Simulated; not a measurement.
# B2H4F2 (SMILES [BH2-]1[F+][BH2-][F+]1): PBE0/cc-pVDZ

Aim: the electronic atomisation energy of B2H4F2 at PBE0/cc-pVDZ, from 4 runs. 

The calculation is run with an electronic-structure code.

56 further runs of the same task are left out: 56 set aside as unsound or not needed.

### 1 The molecule

The species is B2H4F2 (8 atoms), meant as a singlet with charge 0. As SMILES, `[BH2-]1[F+][BH2-][F+]1`. The shape is that of a PBE0-D4/def2-TZVP optimisation.

Bond lengths: B1–F2 1.538 Å, F2–B3 1.538 Å, B1–F4 1.538 Å, B3–F4 1.538 Å, B1–H5 1.190 Å, B1–H6 1.190 Å, B3–H7 1.190 Å, B3–H8 1.190 Å. Some angles: B1–F2–B3 91.9°, F2–B1–F4 88.1°, F2–B3–F4 88.1°, B1–F4–B3 91.9°, F2–B1–H5 110.0°, F2–B1–H6 110.0°, F4–B1–H5 110.0°, F4–B1–H6 110.0°, F2–B3–H7 110.0°, F2–B3–H8 110.0°.

### 2 A single-point energy at PBE0/cc-pVDZ

Contents of molecule.yaml:

```yaml
crystal:
  periodic: [false, false, false]
  atoms:
    - {symbol: B, position_ang: [-0.488000, 0.947300, -0.293800]}
    - {symbol: F, position_ang: [0.637300, 0.536000, 0.670600]}
    - {symbol: B, position_ang: [0.488000, -0.947200, 0.293900]}
    - {symbol: F, position_ang: [-0.636800, -0.535900, -0.671100]}
    - {symbol: H, position_ang: [-0.036000, 1.557300, -1.210300]}
    - {symbol: H, position_ang: [-1.440200, 1.308400, 0.322000]}
    - {symbol: H, position_ang: [1.440200, -1.309100, -0.321600]}
    - {symbol: H, position_ang: [0.035400, -1.556800, 1.210300]}
basis:
  gaussian:
    orbitals: cc-pVDZ
hamiltonian:
  xc: {name: PBE0}
accuracy: high
output: {orbitals: {seedname: orbitals}}
```

On the command line:

```bash
$ dft run molecule.yaml --threads 1 --pin off --max-ram 3480MiB --events-out events.jsonl --progress --plain --runs-dir runs
```

Standard output:

```text
Warning: RAYON_NUM_THREADS=1 ignored (pool sized by the plan → 1); use --threads N
Functional definition: PBE0
  name "PBE0"
  parameter a = 0.25
  parameter kappa = 0.804
  parameter beta = 0.06672455060314922
  exchange = (1 - a)*pbe_x(kappa = kappa, mu = beta*pi^2/3) + a*exact_x
  correlation = pbe_c(beta = beta)
1771 factors; integrals over basis functions are off by at most 3.5e-9 eV
mean field evaluation 1: about -6845.2078 eV, gradient 1.8e1 eV
mean field evaluation 2: about -6845.5715 eV, gradient 1.4e1 eV
mean field evaluation 4: about -6845.8573 eV, gradient 4.4e-1 eV
mean field evaluation 8: about -6845.8576 eV, gradient 8.8e-3 eV
mean field evaluation 16: about -6845.8576 eV, gradient 1.7e-7 eV
mean field -6845.85755994 eV, -251.5806250389 hartree, gradient 9.3e-9 eV, S^2 0.000000; 0 other end points of the search recorded, 0 dependent functions left out
reference -6845.85756236 eV, -251.5806251276 hartree; 16, 16 occupied and 60, 60 virtual orbitals, 1771 factors
Total energy: -6845.85756236 eV, -251.5806251276 hartree
```

It took 2.1 s on 1 thread of AMD EPYC 9R45 (Zen 5), shared host; peak memory 0.23 GiB.

### 3 The B atom, same level

Contents of job.yaml:

```yaml
crystal:
  periodic: [false, false, false]
  atoms:
    - symbol: B
      position_ang: [0.000000, 0.000000, 0.000000]
basis:
  gaussian: {orbitals: cc-pVDZ}
magnetization: {spin_polarized: true, initial_magnetization: 1}
hamiltonian: {xc: {name: PBE0}}
accuracy: high
```

On the command line:

```bash
$ dft run job.yaml --threads 1 --pin off --max-ram 3480MiB --events-out events.jsonl --progress --plain --runs-dir runs
```

Standard output:

```text
Warning: RAYON_NUM_THREADS=1 ignored (pool sized by the plan → 1); use --threads N
[... 7 set-up lines as earlier in the session ...]
96 factors; integrals over basis functions are off by at most 9.6e-10 eV
mean field evaluation 1: about -669.7725 eV, gradient 2.3e0 eV
mean field evaluation 2: about -669.8282 eV, gradient 4.6e-1 eV
mean field evaluation 4: about -669.8305 eV, gradient 4.7e-1 eV
mean field evaluation 8: about -669.8333 eV, gradient 2.7e-4 eV
mean field evaluation 16: about -669.8333 eV, gradient 1.2e-8 eV
mean field -669.83334165 eV, -24.6159212763 hartree, gradient 1.2e-8 eV, S^2 0.753232; 0 other end points of the search recorded, 0 dependent functions left out
reference -669.83334323 eV, -24.6159213342 hartree; 3, 2 occupied and 11, 12 virtual orbitals, 96 factors
Total energy: -669.83334323 eV, -24.6159213342 hartree
```

It took 0.2 s on 1 thread of AMD EPYC 9R45 (Zen 5), shared host.

### 4 The F atom, same level

Contents of job.yaml:

```yaml
crystal:
  periodic: [false, false, false]
  atoms:
    - {symbol: F, position_ang: [0.000000, 0.000000, 0.000000]}
basis:
  gaussian:
    orbitals: cc-pVDZ
magnetization:
  spin_polarized: true
  initial_magnetization: 1
hamiltonian:
  xc: {name: PBE0}
accuracy: high
```

Run the same way, it converges to -99.63567 Eh (log not shown).

### 5 The H atom

Contents of molecule.yaml:

```yaml
basis:
  gaussian:
    orbitals: cc-pVDZ
crystal:
  periodic: [false, false, false]
  atoms:
    - {symbol: H, position_ang: [0.000000, 0.000000, 0.000000]}
magnetization:
  spin_polarized: true
  initial_magnetization: 1
hamiltonian:
  xc: pbe0
accuracy: high
```

Run the same way, it converges to -0.50029 Eh (log not shown).

### 6 Outcome

Level: PBE0/cc-pVDZ.

| quantity | value |
| --- | --- |
| molecule: total energy | -251.58063 Eh |
| molecule: HOMO energy | -9.06 eV |
| molecule: LUMO energy | 0.32 eV |
| molecule: HOMO–LUMO gap | 9.38 eV |
| B atom: total energy | -24.61592 Eh |
| B atom: ⟨S²⟩ | 0.753 |
| F atom: total energy | -99.63567 Eh |
| F atom: ⟨S²⟩ | 0.751 |
| H atom: total energy | -0.50029 Eh |
| H atom: ⟨S²⟩ | 0.750 |
| electronic atomisation energy | 29.287 eV |

In words: Taking the molecule apart into free atoms costs 29.29 eV (2826 kJ/mol), before zero-point energy and without spin-orbit coupling.
